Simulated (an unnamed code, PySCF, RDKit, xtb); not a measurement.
**CH2ClISi: a search for the lowest isomer**

Only the formula CH2ClISi is given. Aim: find the structure of lowest free energy at 298.15 K, then its properties.

Plan: many cheap relaxations first (GFN2-xTB), then density-functional screening, relaxation at PBE0-D3(BJ)/def2-SVP, vibrations and a final energy. The numbers are computed, not measured.

3 further runs of the same task are left out: 3 set aside as unsound or not needed.

### Step 1. Candidates

All bonding patterns within simple valence rules are listed by program: one Lewis structure each, at most two rings and one unusual centre or charged pair. O–O, O–halogen and N–halogen bonds and N–N–N chains are not drawn. That gives 17 candidates.

c109 [SiH][C@H](Cl)I; c224 Cl[SiH2][C]I (triplet); c233 Cl/C=[SiH]/I; c253 Cl/C=[SiH]\I; c318 Cl[SiH2][C]I; c327 [SiH][C@H](Cl)I (triplet); c357 Cl[Si]CI; c541 Cl/[SiH]=C/I; c574 [CH+]=[Si@H-](Cl)I; c593 Cl[Si]CI (triplet); c666 C=[Si](Cl)I; c700 Cl[C][SiH2]I (triplet); c715 Cl[C][SiH2]I; c731 ClC[Si]I; c785 [SiH2]=C(Cl)I; c810 Cl/[SiH]=C\I; c903 ClC[Si]I (triplet).

Candidates are built by distance geometry, with a force field where one applies, in up to four conformers (letters a to d). 10 starts with atoms placed at random are added, to find patterns that the rules miss.

### Step 2. First filter: tight binding

All 29 starts are relaxed the same way. One of them, c731a (enumerated, embedded by distance geometry and MMFF94), in full:

Input file start.xyz:

```xyz
6
c731a
C     -0.557313     0.986540    -1.116524
Cl    -2.305481     1.302434    -0.867960
I      2.271314     0.689716    -3.203961
Si    -0.150758     1.052046    -2.833147
H     -0.308129     0.008596    -0.620496
H      0.016327     1.769070    -0.525043
```

Started as:

```bash
$ xtb start.xyz --gfn 2 --opt
```

Log, shortened:

```text
* xtb version 6.7.1
[...]
          :  # basis functions                  36          :
[...]
          :  # electrons                        24          :
[...]
          :  Hamiltonian                  GFN2-xTB          :
[...]
          :  net charge                          0          :
          :  unpaired electrons                  0          :
[...]
   *** convergence criteria satisfied after 17 iterations ***
[...]
   *** GEOMETRY OPTIMIZATION CONVERGED AFTER 9 ITERATIONS ***
[...]
   *** convergence criteria satisfied after 3 iterations ***
[...]
         ::                     SUMMARY                     ::
         :::::::::::::::::::::::::::::::::::::::::::::::::::::
         :: total energy             -13.246251118447 Eh    ::
         :: gradient norm              0.000268217925 Eh/a0 ::
         :: HOMO-LUMO gap              2.442561710613 eV    ::
         ::.................................................::
         :: SCC energy               -13.299050361369 Eh    ::
         :: -> isotropic ES            0.016382298664 Eh    ::
         :: -> anisotropic ES         -0.006125573626 Eh    ::
         :: -> anisotropic XC         -0.008910236713 Eh    ::
         :: -> dispersion             -0.005071346859 Eh    ::
         :: repulsion energy           0.052799242922 Eh    ::
         :: add. restraining           0.000000000000 Eh    ::
         :: total charge               0.000000000000 e     ::
         :::::::::::::::::::::::::::::::::::::::::::::::::::::
[...]
        12        2.0000           -0.3829558             -10.4208 (HOMO)
        13                         -0.2931933              -7.9782 (LUMO)
[...]
     #   Z          covCN         q      C6AA      α(0)
     1   6 C        3.620    -0.073    22.381     6.822
     2  17 Cl       0.969    -0.257   107.331    15.850
     3  53 I        0.874    -0.235   389.470    34.068
     4  14 Si       1.812     0.454   181.697    28.646
     5   1 H        0.924     0.055     2.257     2.349
     6   1 H        0.924     0.056     2.250     2.346
[...]
     #   Z sym  total        # sym  WBO       # sym  WBO       # sym  WBO
 ---------------------------------------------------------------------------
     1   6 C    3.869 --     5 H    0.979     6 H    0.979     2 Cl   0.945
                             4 Si   0.944
     2  17 Cl   0.978 --     1 C    0.945
     3  53 I    1.349 --     4 Si   1.313
     4  14 Si   2.291 --     3 I    1.313     1 C    0.944
     5   1 H    0.997 --     1 C    0.979
     6   1 H    0.997 --     1 C    0.979
 ---------------------------------------------------------------------------
[...]
molecular dipole:
                 x           y           z       tot (Debye)
 q only:       -0.079       0.062      -0.882
   full:       -1.279       0.185       0.213       3.329
molecular quadrupole (traceless):
[...]
          | TOTAL ENERGY              -13.246251118447 Eh   |
          | GRADIENT NORM               0.000268217925 Eh/α |
          | HOMO-LUMO GAP               2.442561710613 eV   |
           -------------------------------------------------
[...]
```

### Step 3. Distinct minima at GFN2-xTB

29 of the 29 relaxations converged; 4 ended on a minimum already found. 25 distinct structures remain, the lowest 22 here:

```
label   start          SMILES after     spin  energy (kcal/mol)           note
c666a   drawn           C=[Si](Cl)I  singlet                0.0               
c731a   drawn              ClC[Si]I  singlet               15.2               
 c127  random              ClC[Si]I  singlet               16.3               
c731b   drawn              ClC[Si]I  singlet               16.3               
 c391  random              Cl[Si]CI  singlet               17.9               
c357a   drawn              Cl[Si]CI  singlet               18.5               
c574a   drawn          Cl/[SiH]=C/I  singlet               25.2  bonds changed
c253a   drawn          Cl/C=[SiH]\I  singlet               28.7               
 c495  random   [CH2][Si][Cl].[I] ‡  singlet               52.2  loosely bound
c109a   drawn  [Cl][CH]1[SiH][I]1 ‡  singlet               56.1  bonds changed
c715a   drawn  [Cl][C]1[SiH2][I]1 ‡  singlet               59.1  bonds changed
 c579  random   [CH2][Si][I].[Cl] ‡  singlet               66.2  loosely bound
c903b   drawn              ClC[Si]I  triplet               66.4               
 c937  random   [IH].[Si][CH][Cl] ‡  singlet               67.7     fell apart
c903a   drawn              ClC[Si]I  triplet               67.8               
c327a   drawn          Cl/C=[SiH]/I  triplet               67.9  bonds changed
 c200  random   [IH].[Si][CH][Cl] ‡  singlet               69.7     fell apart
c318a   drawn          Cl[SiH2][C]I  singlet               70.6               
c593a   drawn              Cl[Si]CI  triplet               72.3               
c700a   drawn          Cl[C][SiH2]I  triplet               76.2               
c224a   drawn          Cl[SiH2][C]I  triplet               82.1               
 c649  random    [SiH][I][CH][Cl] ‡  singlet               88.6
```

‡ marks the bonded skeleton alone, with all bonds drawn single: no Lewis structure was assigned that passes a check against the bond lengths.

GFN2-xTB has no spin polarisation, so it can't rank spin states and is rough for open shells.

### Step 4. Second filter: single points

A choice of the minima (the low ones first, few conformers of a pattern, up to a cap) and the lowest that fell apart get a single point at r2SCAN-D4/def2-SVP on the tight-binding geometry, and one at HF/STO-3G for comparison. The lowest singlets are also tried as triplets at the same geometry (label ending in t). The first, c666a:

Input file input.yaml:

```yaml
basis:
  gaussian:
    orbitals: def2-SVP
crystal:
  periodic: [false, false, false]
  atoms:
    - {symbol: C, position_ang: [-1.696385, 1.489297, 0.014934]}
    - {symbol: Cl, position_ang: [-0.897746, 1.066792, -3.286142]}
    - {symbol: I, position_ang: [1.797322, 0.925091, -0.850659]}
    - {symbol: Si, position_ang: [-0.600026, 1.212181, -1.318863]}
    - {symbol: H, position_ang: [-2.753353, 1.623008, -0.125994]}
    - {symbol: H, position_ang: [-1.336616, 1.537768, 1.025878]}
hamiltonian:
  xc: {name: r2SCAN}
  dispersion: d4
scf:
  lower_state_search: off
```

Started as:

```bash
$ dft run input.yaml --threads 1 --pin off --max-ram 2610MiB --events-out events.jsonl --progress --plain --runs-dir runs
```

Log, shortened:

```text
Warning: RAYON_NUM_THREADS=1 ignored (pool sized by the plan → 1); use --threads N
Functional definition: r2SCAN
  name "r2SCAN"
[...]
981 factors; their error is unknown
[...]
mean field -29565.24065681 eV, -1086.5025540980 hartree, gradient 5.3e-6 eV, S^2 0.000000; 0 other end points of the search recorded, 0 dependent functions left out
reference -29565.24066459 eV, -1086.5025543838 hartree; 32, 32 occupied and 54, 54 virtual orbitals, 981 factors
Total energy: -29565.28621303 eV, -1086.5042282581 hartree
Checks for a lower state left out: stability, starts, cluster_reference, orbital_swaps, neighbouring_geometries, increment
```

Run time: 4.8 s. Hardware: 1 thread of Intel Xeon at 2.50GHz (Skylake/Cascade Lake), shared host.

Relative energies in kcal/mol, each column from its lowest structure that stays in one piece:

```
 label               SMILES     spin  GFN2-xTB  HF/STO-3G  r2SCAN-D4/def2-SVP
 c666a          C=[Si](Cl)I  singlet       0.0       25.0                 0.0
  c391             Cl[Si]CI  singlet      17.9        0.0                14.2
 c357a             Cl[Si]CI  singlet      18.5        1.6                18.2
  c127             ClC[Si]I  singlet      16.3       11.8                23.4
 c731a             ClC[Si]I  singlet      15.2       10.4                23.9
 c391t             Cl[Si]CI  triplet         –          –                58.1
c666at          C=[Si](Cl)I  triplet         –          –                60.0
  c937  [IH].[Si][CH][Cl] ‡  singlet      67.7      110.2                78.9
```

‡ marks the bonded skeleton alone, with all bonds drawn single: no Lewis structure was assigned that passes a check against the bond lengths.

### Step 5. Third filter: density-functional geometries

3 candidates are relaxed at PBE0-D3(BJ)/def2-SVP (chosen among the lowest in one piece). The first, c666a:

Edit input.yaml of step 4 so:

```diff
@@ -1,4 +1 @@
-basis:
-  gaussian:
-    orbitals: def2-SVP
 crystal:
@@ -12,6 +9,12 @@
     - {symbol: H, position_ang: [-1.336616, 1.537768, 1.025878]}
+basis:
+  gaussian:
+    orbitals: def2-SVP
+total_charge: 0
 hamiltonian:
-  xc: {name: r2SCAN}
-  dispersion: d4
+  xc: pbe0
+  dispersion: d3bj
 scf:
-  lower_state_search: off
+  lower_state_search: "off"
+relax:
+  f_tol: 0.003
```

Started as:

```bash
$ dft run input.yaml --threads 1 --pin off --max-ram 2610MiB --events-out events.jsonl --progress --plain --runs-dir runs
```

Log, shortened:

```text
Warning: RAYON_NUM_THREADS=1 ignored (pool sized by the plan → 1); use --threads N
[...]
Functional definition: PBE0
  name "PBE0"
[...]
989 factors; integrals over basis functions are off by at most 5.0e-4 eV
[...]
mean field -29555.80022127 eV, -1086.1556244908 hartree, gradient 1.9e-6 eV, S^2 0.000000; 0 other end points of the search recorded, 0 dependent functions left out
[...]
reference -29555.80024407 eV, -1086.1556253287 hartree; 32, 32 occupied and 54, 54 virtual orbitals, 989 factors
relax step   1: F+E_penalty+E_count = -29555.98749616 eV  Δ(F+E_penalty+E_count) = +0.000e0 eV  max|allowed force component| = 2.567e0 eV/Å  Δτ_max = 0.0000 Å  (15 SCF iters, accepted)
[...]
relax step   3: F+E_penalty+E_count = -29556.12461583 eV  Δ(F+E_penalty+E_count) = -6.756e-3 eV  max|allowed force component| = 1.717e-1 eV/Å  Δτ_max = 0.0447 Å  (20 SCF iters, accepted)
[...]
relax step  10: F+E_penalty+E_count = -29556.13069215 eV  Δ(F+E_penalty+E_count) = -7.684e-5 eV  max|allowed force component| = 1.753e-3 eV/Å  Δτ_max = 0.0047 Å  (14 SCF iters, accepted)
Total energy: -29556.13071485 eV, -1086.1677699057 hartree
Atom 0 at    -1.672476     1.484769    -0.011257 Å, force     0.000150     0.000056     0.001449 eV/Å
Atom 1 at    -1.010039     1.087781    -3.219310 Å, force    -0.000086     0.000085    -0.000346 eV/Å
Atom 2 at     1.824673     0.920373    -0.862382 Å, force     0.001753    -0.000215     0.000042 eV/Å
Atom 3 at    -0.533131     1.210761    -1.236041 Å, force    -0.001485     0.000009    -0.000151 eV/Å
Atom 4 at    -2.732278     1.608880    -0.246605 Å, force    -0.000014    -0.000070    -0.000610 eV/Å
Atom 5 at    -1.363554     1.541572     1.034750 Å, force    -0.000318     0.000135    -0.000385 eV/Å
Dipole moment:     0.086777    -0.007636     0.045622 e Å
Checks for a lower state left out: stability, starts, cluster_reference, orbital_swaps, neighbouring_geometries, increment
```

It took 75 s on 1 thread of Intel Xeon at 2.50GHz (Skylake/Cascade Lake), shared host.

Energy change by step (eV): 0.0000, -0.1304, -0.1371, -0.1326, -0.1422, -0.1427, -0.1429, -0.1431, -0.1431, -0.1432.

After the run. Bond lengths: C1–Si4 1.695 Å, Cl2–Si4 2.044 Å, I3–Si4 2.405 Å, C1–H5 1.093 Å, C1–H6 1.092 Å. Angles: C1–Si4–Cl2 123.6°, C1–Si4–I3 124.5°, Cl2–Si4–I3 111.9°, Si4–C1–H5 121.0°, Si4–C1–H6 120.7°, H5–C1–H6 118.3°.

### Step 6. After refinement

```
label     spin  r2SCAN-D4/def2-SVP (kcal/mol)  PBE0-D3(BJ)/def2-SVP, relaxed (kcal/mol)  time                                note
c666a  singlet                            0.0                                       0.0  75 s                                    
 c391  singlet                           14.2                                      12.6  57 s  rearranged to [Cl][Si]1[CH2][I]1 ‡
c357a  singlet                           18.2                                      17.5  55 s
```

‡ marks the bonded skeleton alone, with all bonds drawn single: no Lewis structure was assigned that passes a check against the bond lengths.

c666a: Bond lengths: C1–Si4 1.695 Å, Cl2–Si4 2.044 Å, I3–Si4 2.405 Å, C1–H5 1.093 Å, C1–H6 1.092 Å. Angles: C1–Si4–Cl2 123.6°, C1–Si4–I3 124.5°, Cl2–Si4–I3 111.9°, Si4–C1–H5 121.0°, Si4–C1–H6 120.7°, H5–C1–H6 118.3°.

c391: Bond lengths: C1–I3 2.186 Å, C1–Si4 1.922 Å, Cl2–Si4 2.112 Å, C1–H5 1.098 Å, C1–H6 1.098 Å. Angles: I3–C1–Si4 88.1°, C1–Si4–Cl2 97.7°, I3–C1–H5 105.6°, I3–C1–H6 107.6°, Si4–C1–H5 117.7°, Si4–C1–H6 120.4°, H5–C1–H6 112.5°.

c357a: Bond lengths: C1–I3 2.156 Å, C1–Si4 1.917 Å, Cl2–Si4 2.107 Å, C1–H5 1.102 Å, C1–H6 1.102 Å. Angles: I3–C1–Si4 110.1°, C1–Si4–Cl2 95.6°, I3–C1–H5 107.4°, I3–C1–H6 107.4°, Si4–C1–H5 112.1°, Si4–C1–H6 112.1°, H5–C1–H6 107.5°.

### Step 7. Vibrations and thermal terms

The lowest few in one piece go on as finalists. Harmonic vibrations at PBE0-D3(BJ)/def2-SVP test each finalist and give the zero-point energy and the thermal terms. The first, c666a:

Input file input.yaml:

```yaml
crystal:
  periodic: [false, false, false]
  atoms:
    - symbol: C
      position_ang: [-1.672476, 1.484769, -0.011257]
    - symbol: Cl
      position_ang: [-1.010039, 1.087781, -3.219310]
    - symbol: I
      position_ang: [1.824673, 0.920373, -0.862382]
    - symbol: Si
      position_ang: [-0.533131, 1.210761, -1.236041]
    - symbol: H
      position_ang: [-2.732278, 1.608880, -0.246605]
    - symbol: H
      position_ang: [-1.363554, 1.541572, 1.034750]
basis:
  gaussian:
    orbitals: def2-SVP
hamiltonian:
  xc: {name: PBE0}
  dispersion: d3bj
scf:
  lower_state_search: "off"
phonons: {}
```

Started as:

```bash
$ dft run input.yaml --threads 1 --pin off --max-ram 2610MiB --events-out events.jsonl --progress --plain --runs-dir runs
```

Log, shortened:

```text
Warning: RAYON_NUM_THREADS=1 ignored (pool sized by the plan → 1); use --threads N
[... 2 set-up lines as earlier in the session ...]
[...]
993 factors; integrals over basis functions are off by at most 3.6e-4 eV
[...]
mean field -29555.94260642 eV, -1086.1608570484 hartree, gradient 1.9e-6 eV, S^2 0.000000; 0 other end points of the search recorded, 0 dependent functions left out
[...]
reference -29555.94262912 eV, -1086.1608578826 hartree; 32, 32 occupied and 54, 54 virtual orbitals, 993 factors
[...]
993 factors; integrals over basis functions are off by at most 3.6e-4 eV
mean field -29555.94240520 eV, -1086.1608496538 hartree, gradient 2.2e-6 eV, S^2 0.000000; 0 other end points of the search recorded, 0 dependent functions left out
[...]
reference -29555.94242790 eV, -1086.1608504881 hartree; 32, 32 occupied and 54, 54 virtual orbitals, 993 factors
[...]
993 factors; integrals over basis functions are off by at most 3.5e-4 eV
[...]
reference -29555.94251383 eV, -1086.1608536458 hartree; 32, 32 occupied and 54, 54 virtual orbitals, 993 factors
Total energy: -29556.13071732 eV, -1086.1677699964 hartree
Atom 0 at    -1.672476     1.484769    -0.011257 Å, force     0.000143     0.000058     0.001447 eV/Å
Atom 1 at    -1.010039     1.087781    -3.219310 Å, force    -0.000093     0.000084    -0.000355 eV/Å
Atom 2 at     1.824673     0.920373    -0.862382 Å, force     0.001747    -0.000214     0.000040 eV/Å
Atom 3 at    -0.533131     1.210761    -1.236041 Å, force    -0.001471     0.000010    -0.000133 eV/Å
Atom 4 at    -2.732278     1.608880    -0.246605 Å, force    -0.000005    -0.000072    -0.000609 eV/Å
Atom 5 at    -1.363554     1.541572     1.034750 Å, force    -0.000321     0.000134    -0.000390 eV/Å
Dipole moment:     0.086776    -0.007636     0.045621 e Å
Vibrations: 136.72 162.36 184.15 353.45 525.14 560.60 647.80 719.11 1026.03 1330.17 3182.27 3302.30 cm⁻¹, zero-point energy 0.751970 eV
Checks for a lower state left out: stability, starts, cluster_reference, orbital_swaps, neighbouring_geometries, increment
```

It took 3.9 min on 1 thread of Intel Xeon at 2.50GHz (Skylake/Cascade Lake), shared host.

### Step 8. Zero-point energy and free-energy terms

At 298.15 K and 1 atm, ideal gas, rigid rotor and harmonic oscillator:

```
label                SMILES     spin  point group  lowest mode (cm⁻¹)  zero-point (kcal/mol)  G − E (kcal/mol)
c666a           C=[Si](Cl)I  singlet           Cs                 137                   17.3              -2.7
 c391  [Cl][Si]1[CH2][I]1 ‡  singlet           C1                  79                   17.9              -2.6
c357a              Cl[Si]CI  singlet           Cs                  9i                   17.3              -2.3
```

Chiral structures get −RT ln 2 for their mirror image.

‡ marks the bonded skeleton alone, with all bonds drawn single: no Lewis structure was assigned that passes a check against the bond lengths.

c357a keeps an imaginary mode, a small one that points to a nearly free motion; the harmonic terms are rough for it.

### Step 9. The final energy

Single points at CCSD(T)/def2-SVP + MP2/def2-TZVPP - MP2/def2-SVP on the refined geometries decide the order.

c666a, CCSD(T)/def2-SVP:

Input file input.yaml:

```yaml
crystal:
  periodic: [false, false, false]
  atoms:
    - {symbol: C, position_ang: [-1.672476, 1.484769, -0.011257]}
    - {symbol: Cl, position_ang: [-1.010039, 1.087781, -3.219310]}
    - {symbol: I, position_ang: [1.824673, 0.920373, -0.862382]}
    - {symbol: Si, position_ang: [-0.533131, 1.210761, -1.236041]}
    - {symbol: H, position_ang: [-2.732278, 1.608880, -0.246605]}
    - {symbol: H, position_ang: [-1.363554, 1.541572, 1.034750]}
basis:
  gaussian: {orbitals: def2-SVP}
total_charge: 0
correlation: {method: ccsd_t, frozen_orbitals: {I: 4, H: 0, C: 1, Si: 5, Cl: 5}}
```

Started as:

```bash
$ dft run input.yaml --threads 1 --pin off --max-ram 2610MiB --events-out events.jsonl --progress --plain --runs-dir runs
```

Log, shortened:

```text
Warning: RAYON_NUM_THREADS=1 ignored (pool sized by the plan → 1); use --threads N
Functional definition: HF
  name "HF"
[...]
910 factors; integrals over basis functions are off by at most 1.2e-3 eV
[...]
mean field -29493.74092767 eV, -1083.8749875161 hartree, gradient 3.6e-6 eV, S^2 0.000000; 0 other end points of the search recorded, 0 dependent functions left out; unrestricted orbitals would lower it
15 core orbitals not correlated: weight in the atoms' cores, before any rotation towards them, 1.000 or more for the frozen orbitals, at most 0.000 for the correlated occupied ones
reference -29493.74092767 eV, -1083.8749875161 hartree; 17, 17 occupied and 54, 54 virtual orbitals, 910 factors
second order -13.00827231 eV of doubles, -0.00000000 eV of singles
cycle   1  -13.58004190 eV  change   -5.7e-1 eV  update   8.9e-2
[...]
cycle   9  -13.98394295 eV  change    2.2e-5 eV  update   2.0e-5
perturbative correction -0.45998067 eV, -0.0169039779 hartree
Total energy: -29508.18485129 eV, -1084.4057919190 hartree
```

Wall time 15 s (1 thread of Intel Xeon at 2.50GHz (Skylake/Cascade Lake), shared host).

### Step 10. c666a at MP2/def2-TZVPP

Edit input.yaml of step 9 so:

```diff
@@ -10,4 +10,6 @@
 basis:
-  gaussian: {orbitals: def2-SVP}
-total_charge: 0
-correlation: {method: ccsd_t, frozen_orbitals: {I: 4, H: 0, C: 1, Si: 5, Cl: 5}}
+  gaussian:
+    orbitals: def2-TZVPP
+correlation:
+  method: mp2
+  frozen_orbitals: {I: 4, H: 0, C: 1, Si: 5, Cl: 5}
```

Started as:

```bash
$ dft run input.yaml --threads 1 --pin off --max-ram 2610MiB --events-out events.jsonl --progress --plain --runs-dir runs
```

Log:

```text
Warning: RAYON_NUM_THREADS=1 ignored (pool sized by the plan → 1); use --threads N
[... 2 set-up lines as earlier in the session ...]
  exchange = exact_x
  correlation = 0
1318 factors; integrals over basis functions are off by at most 1.1e-3 eV
mean field evaluation 1: about -29499.0209 eV, gradient 3.4e1 eV
mean field evaluation 2: about -29499.1909 eV, gradient 3.4e1 eV
mean field evaluation 4: about -29502.3727 eV, gradient 3.4e0 eV
mean field evaluation 8: about -29502.4481 eV, gradient 5.3e-1 eV
mean field evaluation 16: about -29502.4509 eV, gradient 2.7e-6 eV
mean field -29502.45086169 eV, -1084.1950716878 hartree, gradient 2.7e-6 eV, S^2 0.000000; 0 other end points of the search recorded, 0 dependent functions left out
15 core orbitals not correlated: weight in the atoms' cores, before any rotation towards them, 1.000 or more for the frozen orbitals, at most 0.000 for the correlated occupied ones
reference -29502.45086169 eV, -1084.1950716878 hartree; 17, 17 occupied and 161, 161 virtual orbitals, 1318 factors
second order -26.23589819 eV of doubles, -0.00000000 eV of singles
Total energy: -29528.68675989 eV, -1085.1592231631 hartree
```

It took 18 s on 1 thread of Intel Xeon at 2.50GHz (Skylake/Cascade Lake), shared host.

[end of part 1 of 2]
